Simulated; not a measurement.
# BW2: a trial structure relaxed, part 2 of 4

Aim: relax a trial structure of BW2 and see where it ends.

DFT PBE, scalar-relativistic, plane waves, PAW. Earlier steps stand in the parts before.

## Step 3: A loose first relaxation

input.yaml reads:

```yaml
crystal:
  lattice:
    - [3.57273386, 0.0, 0.0]
    - [0.0, 4.39992413, 0.0]
    - [0.0, 0.0, 6.19507242]
  atoms:
    - { symbol: B, position: [0.0, 0.5, 0.88226688] }
    - { symbol: B, position: [0.5, 0.0, 0.11773312] }
    - { symbol: W, position: [0.0, 0.5, 0.5459354] }
    - { symbol: W, position: [0.5, 0.0, 0.4540646] }
    - { symbol: W, position: [0.0, 0.5, 0.22630265] }
    - { symbol: W, position: [0.5, 0.0, 0.77369735] }
basis:
  ecutwfc: 420
kpoints:
  mp_grid: { grid: [6, 4, 4] }
hamiltonian:
  xc: pbe
scf:
  occupations: { method: gaussian, width: 0.1 }
  lower_state_search: "off"
output:
  forces: true
  stress: true
  eigenvalues: true
relax:
  adjacent_minimum: "off"
  f_tol: 0.04
  max_steps: 70
  cell: { stress_tol: 0.4 }
```

Command:

```bash
$ dft run input.yaml --threads 1 --pin off --max-ram 2560MiB --backend cpu --events-out ev --progress --plain --runs-dir out
```

What it wrote:

```text
Warning: RAYON_NUM_THREADS=1 ignored (pool sized by the plan → 1); use --threads N
Engine: dft, x86_64-unknown-linux-gnu
Pseudopotentials: kind: paw
Pseudopotential: B, paw, valence charge 3, recommended cutoff 420 eV (normal), B.paw
Pseudopotential: W, paw, valence charge 14, recommended cutoff 420 eV (normal), W.paw
Functional definition: PBE
  parameter kappa = 0.804
  parameter beta = 0.06672455060314922
  exchange = pbe_x(kappa = kappa, mu = beta*pi^2/3)
  correlation = pbe_c(beta = beta)
Crystal: 6 atoms, lattice volume = 97.385 Å³
Basis set: ecut = 420 eV, 1869 PW (Γ), exchange–correlation on 48×60×90 points (8 copies of the dense FFT grid, shifted against one another)
Bands: 38, of which v1, the nominal top of the filled ones, is band 31 counted from 1 (30 counted from 0)
Symmetry: 8 space group operations
Space group: Pmmn (ITA 59), of the structure as read, at distance tolerance 4.6e-5 Å
k-points: 36 of 96
Non-local potential: B, projectors of the file, l = 0: 2, l = 1: 2, l = 2: 1
Non-local potential: W, projectors of the file, l = 0: 3, l = 1: 2, l = 2: 2, l = 3: 1
PAW form: soft (Blöchl's): semilocal exchange-correlation on the pseudo side does not see the compensation charge
PAW one-centre angular grid: B, 110 points (default); XC on 64 Gauss nodes
PAW one-centre angular grid: W, 590 points (default); XC on 64 Gauss nodes
Initial density: superposition of atomic densities (neutral atoms: chi_scale 0, normalization atom), corrected by the library's trained network
Initial wavefunctions: pseudopotential atomic-orbital guess
Functional: x = pbe(κ = 0.804, μ = 0.2195149727645171), c = pbe(β = 0.06672455060314922)
SCF iter   1: F=—  HF=-41837.069796 eV  |F-HF|=—  |Δ(HF+E_count)|=         —  Δρ=1.22e-2  dr2=8.47e-2  ethr=1.77e-3  ⟨swp⟩=5.1  Hψ=5051  notcnv=0
preconditioner: auto → Kerker (q_TF=auto, 2.531 Å⁻¹)  [metal: Δε(μ)=0.003 eV  Ē_g=5.262 eV  σ=0.100 eV  W_gap=0.02  n_scr=32 (ndim 8)  ℏωp=20.6 eV  f_vac=0.000  D(μ)=5.47/eV (n_scr^D=52)]
SCF iter   2: F=—  HF=-41837.056700 eV  |F-HF|=—  |Δ(HF+E_count)|=   1.31e-2  Δρ=7.05e-3  dr2=2.90e-2  ethr=1.37e-4  ⟨swp⟩=1.0  Hψ=1657  notcnv=0
SCF iter   3: F=—  HF=-41837.052215 eV  |F-HF|=—  |Δ(HF+E_count)|=   4.48e-3  Δρ=8.17e-4  dr2=6.52e-4  ethr=4.68e-5  ⟨swp⟩=2.3  Hψ=2245  notcnv=0
SCF iter   4: F=—  HF=-41837.052153 eV  |F-HF|=—  |Δ(HF+E_count)|=   6.17e-5  Δρ=2.30e-4  dr2=6.04e-5  ethr=1.05e-6  ⟨swp⟩=2.2  Hψ=2225  notcnv=0
SCF iter   5: F=—  HF=-41837.052095 eV  |F-HF|=—  |Δ(HF+E_count)|=   5.87e-5  Δρ=6.00e-5  dr2=4.53e-6  ethr=9.74e-8  ⟨swp⟩=2.4  Hψ=1836  notcnv=0  defer=2
SCF iter   6: F=—  HF=-41837.052095 eV  |F-HF|=—  |Δ(HF+E_count)|=   1.64e-7  Δρ=1.40e-5  dr2=2.39e-7  ethr=7.31e-9  ⟨swp⟩=2.1  Hψ=1815  notcnv=0  defer=2
SCF iter   7: F=-41837.052095 eV  HF=-41837.052095 eV  |F-HF|=5.02e-9  |Δ(HF+E_count)|=   3.07e-8  Δρ=3.92e-6  dr2=2.03e-8  ethr=1.61e-10  ⟨swp⟩=8.5  Hψ=5146  notcnv=0
SCF 1 converged in 7 iterations: F = -41837.052095 eV  dr2 = 2.03e-8
relax step   1: F+E_penalty+E_count = -41837.05209474 eV  Δ(F+E_penalty+E_count) = +0.000e0 eV  max|allowed force component| = 1.483e1 eV/Å  Δτ_max = 0.0000 Å  P = +20.829 GPa  Ω = 97.385 Å³  (7 SCF iters, dr2 threshold 1.00e-7 eV, accepted)
Crystal: 6 atoms, lattice volume = 98.366 Å³
Basis set: ecut = 420 eV, 1921 PW (Γ), exchange–correlation on 48×60×90 points (8 copies of the dense FFT grid, shifted against one another)
Initial density: handed on by an earlier stage of this run
Initial wavefunctions: those handed on with the density
SCF iter   1: F=—  HF=-41844.367848 eV  |F-HF|=—  |Δ(HF+E_count)|=         —  Δρ=3.89e-2  dr2=2.70e0  ethr=3.10e-3  ⟨swp⟩=7.3  Hψ=6201  notcnv=0
preconditioner: auto → Kerker (q_TF=auto, 2.526 Å⁻¹)  [metal: Δε(μ)=0.009 eV  Ē_g=4.915 eV  σ=0.100 eV  W_gap=0.05  n_scr=32 (ndim 8)  ℏωp=20.5 eV  f_vac=0.000  D(μ)=3.35/eV (n_scr^D=24)]
SCF iter   2: F=—  HF=-41843.942275 eV  |F-HF|=—  |Δ(HF+E_count)|=   4.26e-1  Δρ=1.95e-2  dr2=6.30e-1  ethr=3.10e-3  ⟨swp⟩=1.9  Hψ=1902  notcnv=0  defer=32
SCF iter   3: F=—  HF=-41843.803936 eV  |F-HF|=—  |Δ(HF+E_count)|=   1.38e-1  Δρ=2.85e-3  dr2=8.60e-3  ethr=1.02e-3  ⟨swp⟩=2.0  Hψ=2039  notcnv=0  defer=49
SCF iter   4: F=—  HF=-41843.802829 eV  |F-HF|=—  |Δ(HF+E_count)|=   1.11e-3  Δρ=5.55e-4  dr2=2.82e-4  ethr=1.39e-5  ⟨swp⟩=2.2  Hψ=2191  notcnv=0  defer=49
SCF iter   5: F=—  HF=-41843.802754 eV  |F-HF|=—  |Δ(HF+E_count)|=   7.48e-5  Δρ=1.07e-4  dr2=1.62e-5  ethr=4.55e-7  ⟨swp⟩=2.1  Hψ=1901  notcnv=0  defer=49
SCF iter   6: F=—  HF=-41843.802755 eV  |F-HF|=—  |Δ(HF+E_count)|=   1.01e-6  Δρ=3.27e-5  dr2=1.31e-6  ethr=2.62e-8  ⟨swp⟩=2.5  Hψ=2035  notcnv=0  defer=49
SCF iter   7: F=-41843.802755 eV  HF=-41843.802755 eV  |F-HF|=4.39e-8  |Δ(HF+E_count)|=   1.24e-7  Δρ=7.22e-6  dr2=9.72e-8  ethr=9.68e-10  ⟨swp⟩=8.4  Hψ=5479  notcnv=0
SCF 2 converged in 7 iterations: F = -41843.802755 eV  dr2 = 9.72e-8
relax step   2: F+E_penalty+E_count = -41843.80275508 eV  Δ(F+E_penalty+E_count) = -6.751e0 eV  max|allowed force component| = 1.783e0 eV/Å  Δτ_max = 0.1529 Å  P = -14.345 GPa  Ω = 98.366 Å³  energy of the carried Pulay correction = -5.788e-4 eV  (7 SCF iters, dr2 threshold 6.00e-7 eV, accepted)
Crystal: 6 atoms, lattice volume = 90.726 Å³
Basis set: ecut = 420 eV, 1757 PW (Γ), exchange–correlation on 48×60×90 points (8 copies of the dense FFT grid, shifted against one another)
iter 1 solved again at ethr=3.75e-4 eV; its pass at ethr=3.10e-3 eV (dr2=2.33e-1 eV) is discarded
SCF iter   1: F=—  HF=-41846.176545 eV  |F-HF|=—  |Δ(HF+E_count)|=         —  Δρ=1.14e-2  dr2=2.33e-1  ethr=3.75e-4  ⟨swp⟩=1.0  Hψ=7686  notcnv=0
preconditioner: auto → Kerker (q_TF=auto, 2.561 Å⁻¹)  [metal: Δε(μ)=0.038 eV  Ē_g=5.102 eV  σ=0.100 eV  W_gap=0.21  n_scr=24 (ndim 8)  ℏωp=21.4 eV  f_vac=0.000  D(μ)=3.80/eV (n_scr^D=36)]
SCF iter   2: F=—  HF=-41846.150148 eV  |F-HF|=—  |Δ(HF+E_count)|=   2.64e-2  Δρ=6.15e-3  dr2=6.45e-2  ethr=3.75e-4  ⟨swp⟩=1.0  Hψ=1369  notcnv=0
SCF iter   3: F=—  HF=-41846.138940 eV  |F-HF|=—  |Δ(HF+E_count)|=   1.12e-2  Δρ=7.57e-4  dr2=7.36e-4  ethr=1.04e-4  ⟨swp⟩=2.2  Hψ=1701  notcnv=0
SCF iter   4: F=—  HF=-41846.138847 eV  |F-HF|=—  |Δ(HF+E_count)|=   9.32e-5  Δρ=1.67e-4  dr2=4.44e-5  ethr=1.19e-6  ⟨swp⟩=2.1  Hψ=1939  notcnv=0
SCF iter   5: F=—  HF=-41846.138848 eV  |F-HF|=—  |Δ(HF+E_count)|=   1.05e-6  Δρ=3.87e-5  dr2=2.26e-6  ethr=7.16e-8  ⟨swp⟩=2.1  Hψ=1816  notcnv=0
SCF iter   6: F=-41846.138847 eV  HF=-41846.138848 eV  |F-HF|=7.48e-8  |Δ(HF+E_count)|=   3.40e-7  Δρ=1.06e-5  dr2=1.74e-7  ethr=9.68e-10  ⟨swp⟩=6.4  Hψ=5444  notcnv=0
SCF 3 converged in 6 iterations: F = -41846.138847 eV  dr2 = 1.74e-7
relax step   3: F+E_penalty+E_count = -41846.13884744 eV  Δ(F+E_penalty+E_count) = -2.336e0 eV  max|allowed force component| = 1.913e0 eV/Å  Δτ_max = 0.0297 Å  P = -11.136 GPa  Ω = 90.726 Å³  energy of the carried Pulay correction = +4.088e-3 eV  (6 SCF iters, dr2 threshold 6.00e-7 eV, accepted)
[... from here on, the SCF cycles and remarks between the steps are left out ...]
relax step   4: F+E_penalty+E_count = -41848.08988304 eV  Δ(F+E_penalty+E_count) = -1.951e0 eV  max|allowed force component| = 1.693e0 eV/Å  Δτ_max = 0.0807 Å  P = -3.338 GPa  Ω = 83.538 Å³  energy of the carried Pulay correction = +8.840e-3 eV  (6 SCF iters, dr2 threshold 6.00e-7 eV, accepted)
relax step   5: F+E_penalty+E_count = -41849.04859907 eV  Δ(F+E_penalty+E_count) = -9.587e-1 eV  max|allowed force component| = 2.040e0 eV/Å  Δτ_max = 0.1278 Å  P = +11.954 GPa  Ω = 77.693 Å³  energy of the carried Pulay correction = +1.299e-2 eV  (6 SCF iters, dr2 threshold 6.00e-7 eV, accepted)
relax step   6: F+E_penalty+E_count = -41849.21155480 eV  Δ(F+E_penalty+E_count) = -1.630e-1 eV  max|allowed force component| = 4.204e0 eV/Å  Δτ_max = 0.1100 Å  P = +21.146 GPa  Ω = 75.251 Å³  energy of the carried Pulay correction = +1.481e-2 eV  (6 SCF iters, dr2 threshold 6.00e-7 eV, accepted)
relax step   7: F+E_penalty+E_count = -41850.63495872 eV  Δ(F+E_penalty+E_count) = -1.423e0 eV  max|allowed force component| = 1.914e0 eV/Å  Δτ_max = 0.0954 Å  P = +5.592 GPa  Ω = 77.568 Å³  energy of the carried Pulay correction = +1.308e-2 eV  (6 SCF iters, dr2 threshold 6.00e-7 eV, accepted)
relax step   8: F+E_penalty+E_count = -41851.00106924 eV  Δ(F+E_penalty+E_count) = -3.661e-1 eV  max|allowed force component| = 6.237e-1 eV/Å  Δτ_max = 0.0745 Å  P = +7.777 GPa  Ω = 76.227 Å³  energy of the carried Pulay correction = +1.408e-2 eV  (6 SCF iters, dr2 threshold 6.00e-7 eV, accepted)
relax step   9: F+E_penalty+E_count = -41851.07757006 eV  Δ(F+E_penalty+E_count) = -7.650e-2 eV  max|allowed force component| = 1.340e-1 eV/Å  Δτ_max = 0.0231 Å  P = +0.644 GPa  Ω = 78.192 Å³  energy of the carried Pulay correction = +1.263e-2 eV  (6 SCF iters, dr2 threshold 6.00e-7 eV, accepted)
relax step  10: F+E_penalty+E_count = -41851.08091770 eV  Δ(F+E_penalty+E_count) = -3.348e-3 eV  max|allowed force component| = 8.870e-2 eV/Å  Δτ_max = 0.0144 Å  P = +0.374 GPa  Ω = 78.424 Å³  energy of the carried Pulay correction = +1.246e-2 eV  (6 SCF iters, dr2 threshold 6.00e-7 eV, accepted)
relax step  11: F+E_penalty+E_count = -41851.08251508 eV  Δ(F+E_penalty+E_count) = -1.597e-3 eV  max|allowed force component| = 2.324e-2 eV/Å  Δτ_max = 0.0054 Å  P = -0.171 GPa  Ω = 78.505 Å³  energy of the carried Pulay correction = +1.240e-2 eV  (6 SCF iters, dr2 threshold 6.00e-7 eV, accepted)
relax step  12: F+E_penalty+E_count = -41851.16172121 eV  Δ(F+E_penalty+E_count) = -7.921e-2 eV  max|allowed force component| = 2.315e-2 eV/Å  Δτ_max = 0.0000 Å  P = +1.042 GPa  Ω = 78.505 Å³  stress off target by 3.24e0 GPa  SCF on the basis re-selected at this cell (its energy is not comparable with the rows above)  (6 SCF iters)
relax step  13: F+E_penalty+E_count = -41851.17021269 eV  Δ(F+E_penalty+E_count) = -8.491e-3 eV  max|allowed force component| = 1.621e-1 eV/Å  Δτ_max = 0.0220 Å  P = +0.757 GPa  Ω = 78.706 Å³  energy of the carried Pulay correction = -1.741e-4 eV  (6 SCF iters, dr2 threshold 6.00e-7 eV, accepted)
relax step  14: F+E_penalty+E_count = -41851.17127450 eV  Δ(F+E_penalty+E_count) = -1.062e-3 eV  max|allowed force component| = 1.171e-1 eV/Å  Δτ_max = 0.0123 Å  P = -1.111 GPa  Ω = 79.096 Å³  energy of the carried Pulay correction = -4.701e-4 eV  (6 SCF iters, dr2 threshold 6.00e-7 eV, accepted)
relax step  15: F+E_penalty+E_count = -41851.17313061 eV  Δ(F+E_penalty+E_count) = -1.856e-3 eV  max|allowed force component| = 1.977e-2 eV/Å  Δτ_max = 0.0039 Å  P = +0.190 GPa  Ω = 78.785 Å³  energy of the carried Pulay correction = -2.380e-4 eV  (6 SCF iters, dr2 threshold 6.00e-7 eV, accepted)
iter 1 solved again at ethr=4.93e-9 eV; its pass at ethr=3.10e-3 eV (dr2=3.05e-6 eV) is discarded
SCF iter   1: F=—  HF=-41851.173358 eV  |F-HF|=—  |Δ(HF+E_count)|=         —  Δρ=1.00e-4  dr2=3.17e-7  ethr=4.93e-9  ⟨swp⟩=4.0  Hψ=9785  notcnv=0
preconditioner: auto → Kerker (q_TF=auto, 2.621 Å⁻¹)  [metal: Δε(μ)=0.014 eV  Ē_g=5.921 eV  σ=0.100 eV  W_gap=0.08  n_scr=26 (ndim 8)  ℏωp=22.9 eV  f_vac=0.000  D(μ)=5.54/eV (n_scr^D=56)]
SCF iter   2: F=—  HF=-41851.173365 eV  |F-HF|=—  |Δ(HF+E_count)|=   7.30e-6  Δρ=5.13e-5  dr2=8.56e-8  ethr=5.12e-10  ⟨swp⟩=1.1  Hψ=1400  notcnv=0
iter 3 did not close the SCF: its close was put off for the readings that it lacked (scf_convergence_deferred on its scf_iter line)
SCF iter   3: F=-41851.173369 eV  HF=-41851.173369 eV  |F-HF|=7.28e-12  |Δ(HF+E_count)|=   3.24e-6  Δρ=1.25e-6  dr2=4.85e-10  ethr=1.38e-10  ⟨swp⟩=2.4  Hψ=2288  notcnv=0
iter 4 did not close the SCF: its close was put off for the readings that it lacked (scf_convergence_deferred on its scf_iter line)
SCF iter   4: F=-41851.173369 eV  HF=-41851.173369 eV  |F-HF|=7.28e-12  |Δ(HF+E_count)|=  1.75e-10  Δρ=1.86e-7  dr2=1.88e-11  ethr=1.00e-12  ⟨swp⟩=2.5  Hψ=2275  notcnv=0
iter 5 did not close the SCF: its close was put off for the readings that it lacked (scf_convergence_deferred on its scf_iter line)
SCF iter   5: F=-41851.173369 eV  HF=-41851.173369 eV  |F-HF|=0.00e0  |Δ(HF+E_count)|=  2.18e-11  Δρ=2.95e-8  dr2=1.46e-12  ethr=1.00e-12  ⟨swp⟩=1.0  Hψ=1368  notcnv=0
iter 6 did not close the SCF: its close was put off for the readings that it lacked (scf_convergence_deferred on its scf_iter line)
SCF iter   6: F=-41851.173369 eV  HF=-41851.173369 eV  |F-HF|=1.46e-11  |Δ(HF+E_count)|=  1.46e-11  Δρ=6.92e-9  dr2=1.26e-13  ethr=1.00e-12  ⟨swp⟩=1.0  Hψ=1368  notcnv=0
SCF iter   7: F=-41851.173369 eV  HF=-41851.173369 eV  |F-HF|=7.28e-12  |Δ(HF+E_count)|=  1.46e-11  Δρ=2.16e-9  dr2=2.68e-15  ethr=1.00e-12  ⟨swp⟩=1.0  Hψ=2880  notcnv=0
SCF 16 converged in 7 iterations: F = -41851.173369 eV  dr2 = 2.68e-15
relax step  16: F+E_penalty+E_count = -41851.17336870 eV  Δ(F+E_penalty+E_count) = -2.381e-4 eV  max|allowed force component| = 1.989e-2 eV/Å  Δτ_max = 0.0000 Å  P = +0.193 GPa  Ω = 78.785 Å³  stress off target by 2.14e-1 GPa  SCF on the basis re-selected at this cell (its energy is not comparable with the rows above)  (7 SCF iters)
basis re-selected at this cell: Δ(F+E_penalty+E_count) = -2.381e-4 eV, ΔP = +0.003 GPa vs the last step (what re-selecting the basis moved, of the pressure what is left beyond the Pulay correction that the steps carried, after the strain that the cell walked since its last selection, with what the two solves' SCF thresholds leave and, on support functions, any second-order correction that the steps lacked; it is no measure of the basis error at this ecutwfc). This SCF's stress stands 2.14e-1 GPa from its target on what of the cell is left free (relax.cell.stress_tol is 4.00e-1 GPa) and its largest allowed force component is 1.99e-2 eV/Å (relax.f_tol is 4.00e-2 eV/Å): within both
SCF converged after 7 iterations
Free energy (F): -41851.173369 eV
Harris-Foulkes:  -41851.173369 eV  (|F-HF|=7.28e-12)
Internal energy: -41851.145649 eV  (E = F + TS)
E sigma→0 (E₀):  -41851.159509 eV
Entropy (-TS):   -0.027720 eV (-4.620 meV/atom)
Fermi energy:    19.911760 eV
--- Per-component energies (eV) ---
  E_band       = -399.634108
  E_kinetic    = 1898.964788
  E_local      = -2786.669497  (includes V_loc(G=0)·N_el)
  E_nonlocal   = 26.103130
  E_hartree    = 999.912128
  E_xc         = -1132.524374
  E_vxc        = -1032.068209  (∫ρ·V_xc dr)
  E_paw        = -34407.419490  (= ΣΔE_a)
  E_vpaw       = -505.788337  (= ΣTr[D̂ρ^β])
  E_aug_tail   = -0.000240  (compensation charges beyond the density's cutoff)
  E_ewald      = -6449.512093
  E_smearing   = -0.027720  (= −TS)
  E_closure    = 0.000000  (closes the sum)
  Σ components = -41851.173369   (vs F -41851.173369, Δ=0.00e0)
--- Forces (eV/Å), atoms counted from 1 ---
  atom   1  B      0.00000000    -0.00000000     0.00002643
  atom   2  B      0.00000000     0.00000000    -0.00002643
  atom   3  W      0.00000000     0.00000000     0.01989188
  atom   4  W      0.00000000    -0.00000000    -0.01989188
  atom   5  W      0.00000000    -0.00000000     0.00353439
  atom   6  W      0.00000000     0.00000000    -0.00353439
  max |Σ_I F_I| component: 0.00e0 eV/Å
--- Stress (GPa, compression-positive) ---
        0.213800      -0.000000       0.000000
       -0.000000       0.175352       0.000000
        0.000000       0.000000       0.190292
  P = ⅓ Tr σ = 0.1931 GPa (1.931 kbar)
--- Band table (eV; the first three rows and the last of 36) ---
  k-point 0: bands = ["-54.6273", "-54.6083", "-53.7437", "-53.5568", "-18.9374", "-18.8709", "-18.8452", "-18.7821", "-18.7530", "-18.7223", "-18.2304", "-18.1791", "-18.1692", "-17.7465", "-17.4809", "-17.4696", "8.1988", "10.1596", "12.8496", "14.9811", "14.9892", "16.0177", "16.3195", "16.9466", "17.0301", "18.2172", "18.3449", "18.8649", "18.9885", "19.0469", "19.1584", "19.4533", "20.3394", "20.5685", "20.7646", "20.8618", "22.4253", "22.5570"]
  k-point 1: bands = ["-54.6273", "-54.6083", "-53.7437", "-53.5568", "-18.9381", "-18.8698", "-18.8440", "-18.7834", "-18.7546", "-18.7231", "-18.2266", "-18.1787", "-18.1688", "-17.7489", "-17.4809", "-17.4697", "8.2956", "9.9875", "12.7924", "15.0801", "15.1478", "15.7751", "15.9628", "17.2910", "17.5558", "18.2033", "18.3303", "18.6414", "18.7610", "19.4392", "19.5184", "19.5603", "20.1246", "20.4309", "20.7398", "20.9331", "21.8280", "21.9112"]
  k-point 2: bands = ["-54.6272", "-54.6083", "-53.7437", "-53.5568", "-18.9388", "-18.8687", "-18.8427", "-18.7847", "-18.7562", "-18.7239", "-18.2228", "-18.1783", "-18.1685", "-17.7513", "-17.4810", "-17.4698", "8.4135", "9.7944", "12.7704", "15.0042", "15.2360", "15.6497", "16.0001", "17.5344", "17.9157", "18.1895", "18.3160", "18.5448", "18.6649", "19.6276", "19.7706", "19.9040", "19.9211", "20.2729", "20.6101", "21.0466", "21.3347", "21.3960"]
  k-point 35: bands = ["-54.5996", "-54.5996", "-53.6330", "-53.6330", "-19.0955", "-19.0955", "-18.9616", "-18.9616", "-18.7680", "-18.7680", "-18.4998", "-18.4998", "-17.9685", "-17.9685", "-17.5320", "-17.5320", "11.0885", "11.0885", "15.0550", "15.0550", "15.3151", "15.3151", "16.0815", "16.0815", "16.5919", "16.5919", "18.6147", "18.6147", "18.8229", "18.8229", "21.6809", "21.6809", "21.9255", "21.9255", "22.6640", "22.6640", "23.4929", "23.4929"]
--- Relaxed structure (14 steps of the walk, 14 accepted, 2 SCFs on fresh bases) ---
  F+E_penalty+E_count = -41851.17336870 eV   max|allowed force component| = 1.989e-2 eV/Å   (the final SCF, on the basis selected at the relaxed cell)
  cell:  # Å, volume = 78.7854 Å³
    - [3.186275777680962, 0.0, 0.0]
    - [0.0, 3.152174999995215, 0.0]
    - [0.0, 0.0, 7.844262392436872]
  atoms:
    - { symbol: B, position: [2.00920428173775e-36, 0.49999999999999994, 0.8652144470447173] }
    - { symbol: B, position: [0.5, 7.124331032937076e-38, 0.1347855529552826] }
    - { symbol: W, position: [8.747496370709765e-36, 0.49999999999999994, 0.5887678699563478] }
    - { symbol: W, position: [0.5, 7.124331032937076e-38, 0.4112321300436521] }
    - { symbol: W, position: [-9.601188845002702e-35, 0.49999999999999994, 0.14183573619651924] }
    - { symbol: W, position: [0.5, 4.987031723055953e-38, 0.8581642638034808] }
```

Wall time 6.1 min (1 thread of Intel Xeon at 2.50GHz (Skylake/Cascade Lake), shared host); peak memory 0.44 GiB.

Relaxation path:

```
step  E - E(step 1) (eV/cell)  largest force component (eV/Å)  pressure (GPa)  volume (Å³)
   1                   0.0000                         14.8335           20.83        97.39
   2                  -6.7507                          1.7832          -14.35        98.37
   3                  -9.0868                          1.9127          -11.14        90.73
   4                 -11.0378                          1.6925           -3.34        83.54
   5                 -11.9965                          2.0405           11.95        77.69
   6                 -12.1595                          4.2039           21.15        75.25
   7                 -13.5829                          1.9145            5.59        77.57
   8                 -13.9490                          0.6237            7.78        76.23
   9                 -14.0255                          0.1340            0.64        78.19
  10                 -14.0288                          0.0887            0.37        78.42
  11                 -14.0304                          0.0232           -0.17        78.50
  12                 -14.1096                          0.0232            1.04        78.50
  13                 -14.1181                          0.1621            0.76        78.71
  14                 -14.1192                          0.1171           -1.11        79.10
  15                 -14.1210                          0.0198            0.19        78.79
  16                 -14.1213                          0.0199            0.19        78.79
```

Step 1 is the start. Steps 12, 16 each repeat the geometry before them on a plane-wave basis chosen anew, so the energy can jump there without any move.

|  | before | after | change |
| --- | --- | --- | --- |
| a (Å) | 3.573 | 3.186 | -10.8 % |
| b (Å) | 4.400 | 3.152 | -28.4 % |
| c (Å) | 6.195 | 7.844 | +26.6 % |
| volume (Å³/atom) | 16.23 | 13.13 | -19.1 % |
| shortest distance (Å) | 1.980 | 2.169 | +9.5 % |
| space group (0.01 Å) | Pmmn | Pmmn | same |

The run keeps the 8 symmetry operations of the start, so it could not have lowered the symmetry.

[end of part 2 of 4]
